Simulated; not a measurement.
# BH3O (SMILES [H]B([H])O) at wB97X/STO-3G

What is the electronic atomisation energy of BH3O at wB97X/STO-3G? 

The results are computed with an electronic-structure code.

45 further runs of the same task are left out: 1 that didn't finish, 44 set aside as unsound or not needed.

## (1) The molecule

BH3O has 5 atoms, charge 0, and is taken as a singlet. As SMILES, `[H]B([H])O`. The coordinates come from a GFN2-xTB relaxation.

Bond lengths: B1–O4 1.325 Å, B1–H2 1.172 Å, B1–H3 1.182 Å, O4–H5 0.958 Å. Angles: B1–O4–H5 117.9°, H2–B1–O4 115.8°, H3–B1–O4 122.8°, H2–B1–H3 121.4°.

## (2) The energy at wB97X/STO-3G

The input, molecule.yaml:

```yaml
crystal:
  periodic: [false, false, false]
  atoms:
    - {symbol: B, position_ang: [0.270970, 0.302480, -0.108500]}
    - {symbol: H, position_ang: [1.403550, 0.390040, -0.395610]}
    - {symbol: H, position_ang: [-0.432910, 1.251360, -0.080700]}
    - {symbol: O, position_ang: [-0.159420, -0.918700, 0.174490]}
    - {symbol: H, position_ang: [-1.082200, -1.025180, 0.410320]}
basis:
  gaussian:
    orbitals: STO-3G
hamiltonian:
  xc: {name: wB97X}
accuracy: high
```

Started as:

```
$ dft run molecule.yaml --threads 1 --pin off --max-ram 2610MiB --events-out events.jsonl --progress --plain --runs-dir runs
```

The log of the run:

```text
Warning: RAYON_NUM_THREADS=1 ignored (pool sized by the plan → 1); use --threads N
Functional definition: wB97X
  name "wB97X"
  parameter omega = 0.3/bohr
  parameter cx = 0.157706
  parameter cx1 = 0.726479
  parameter cx2 = 1.04760
  parameter cx3 = -5.70635
  parameter cx4 = 13.2794
  parameter css1 = -4.33879
  parameter css2 = 18.2308
  parameter css3 = -31.7430
  parameter css4 = 17.2901
  parameter cos1 = 2.37031
  parameter cos2 = -11.3995
  parameter cos3 = 6.58405
  parameter cos4 = -3.78132
  exchange = spin_sum(e_x_unif_sr(omega)*poly(b97_u_x, 1 - cx, cx1, cx2, cx3, cx4)) + cx*exact_x_sr(omega)
      + exact_x_lr(omega)
  correlation = spin_sum(e_c_pw_same_spin*poly(b97_u_same, 1, css1, css2, css3, css4))
      + integral(e_c_pw_opposite_spin*poly(b97_u_opposite, 1, cos1, cos2, cos3, cos4))
207 factors; integrals over basis functions are off by at most 3.1e-8 eV
119 factors; integrals over basis functions are off by at most 1.0e-9 eV
mean field evaluation 1: about -2734.3450 eV, gradient 1.6e1 eV
mean field evaluation 2: about -2734.9820 eV, gradient 1.1e1 eV
mean field evaluation 4: about -2735.2840 eV, gradient 2.1e-1 eV
mean field evaluation 8: about -2735.2471 eV, gradient 6.1e-4 eV
mean field evaluation 16: about -2735.2471 eV, gradient 1.8e-8 eV
mean field -2735.24709291 eV, -100.5184766473 hartree, gradient 1.8e-8 eV, S^2 0.000000; 0 other end points of the search recorded, 0 dependent functions left out
reference -2735.24709143 eV, -100.5184765930 hartree; 8, 8 occupied and 5, 5 virtual orbitals, 207 factors
Total energy: -2735.24709143 eV, -100.5184765930 hartree
```

Run time: 2.9 s. Hardware: 1 thread of Arm Neoverse V1, shared host; peak memory 0.19 GiB.

## (3) The B atom at the same level

The input, molecule.yaml:

```yaml
crystal:
  periodic: [false, false, false]
  atoms:
    - {symbol: B, position_ang: [0.000000, 0.000000, 0.000000]}
basis:
  gaussian: {orbitals: STO-3G}
magnetization: {spin_polarized: true, initial_magnetization: 1}
hamiltonian: {xc: {name: wB97X}}
accuracy: high
```

Run the same way, it converges to -24.27115 Eh (log not shown).

## (4) The H atom, same level

The input, in.yaml:

```yaml
crystal:
  periodic: [false, false, false]
  atoms:
    - {symbol: H, position_ang: [0.000000, 0.000000, 0.000000]}
basis:
  gaussian:
    orbitals: STO-3G
magnetization:
  spin_polarized: true
  initial_magnetization: 1
accuracy: high
hamiltonian:
  xc: {name: wB97X}
```

Started as:

```
$ dft run in.yaml --threads 1 --pin off --max-ram 2610MiB --events-out events.jsonl --progress --plain --runs-dir runs
```

The log of the run:

```text
Warning: RAYON_NUM_THREADS=1 ignored (pool sized by the plan → 1); use --threads N
[... 17 set-up lines as earlier in the session ...]
      + exact_x_lr(omega)
[... 1 set-up line as earlier in the session ...]
      + integral(e_c_pw_opposite_spin*poly(b97_u_opposite, 1, cos1, cos2, cos3, cos4))
1 factors; integrals over basis functions are off by at most 4.6e-10 eV
1 factors; integrals over basis functions are off by at most 2.9e-10 eV
mean field evaluation 1: about -12.7056 eV, gradient 0.0e0 eV
mean field evaluation 2: about -12.7056 eV, gradient 0.0e0 eV
mean field -12.70558344 eV, -0.4669215794 hartree, gradient 0.0e0 eV, S^2 0.750000; 0 other end points of the search recorded, 0 dependent functions left out
reference -12.70558358 eV, -0.4669215842 hartree; 1, 0 occupied and 0, 1 virtual orbitals, 1 factors
Total energy: -12.70558358 eV, -0.4669215842 hartree
```

It took 0.26 s on 1 thread of Arm Neoverse V1, shared host.

## (5) The O atom

The input, molecule.yaml:

```yaml
crystal:
  periodic: [false, false, false]
  atoms:
    - {symbol: O, position_ang: [0.000000, 0.000000, 0.000000]}
basis:
  gaussian:
    orbitals: STO-3G
magnetization:
  spin_polarized: true
  initial_magnetization: 2
hamiltonian:
  xc: {name: wB97X}
accuracy: high
```

Run the same way, it converges to -74.03628 Eh (log not shown).

## (6) What came out

Level: wB97X/STO-3G.

| quantity | value |
| --- | --- |
| molecule: total energy | -100.51848 Eh |
| B atom: total energy | -24.27115 Eh |
| B atom: ⟨S²⟩ | 0.750 |
| H atom: total energy | -0.46692 Eh |
| H atom: ⟨S²⟩ | 0.750 |
| O atom: total energy | -74.03628 Eh |
| O atom: ⟨S²⟩ | 2.000 |
| electronic atomisation energy | 22.049 eV |

**Reading.** Taking the molecule apart into free atoms costs 22.05 eV (508 kcal/mol), before zero-point energy and without spin-orbit coupling. In a minimal basis such a difference can be off by several eV, whatever the method.
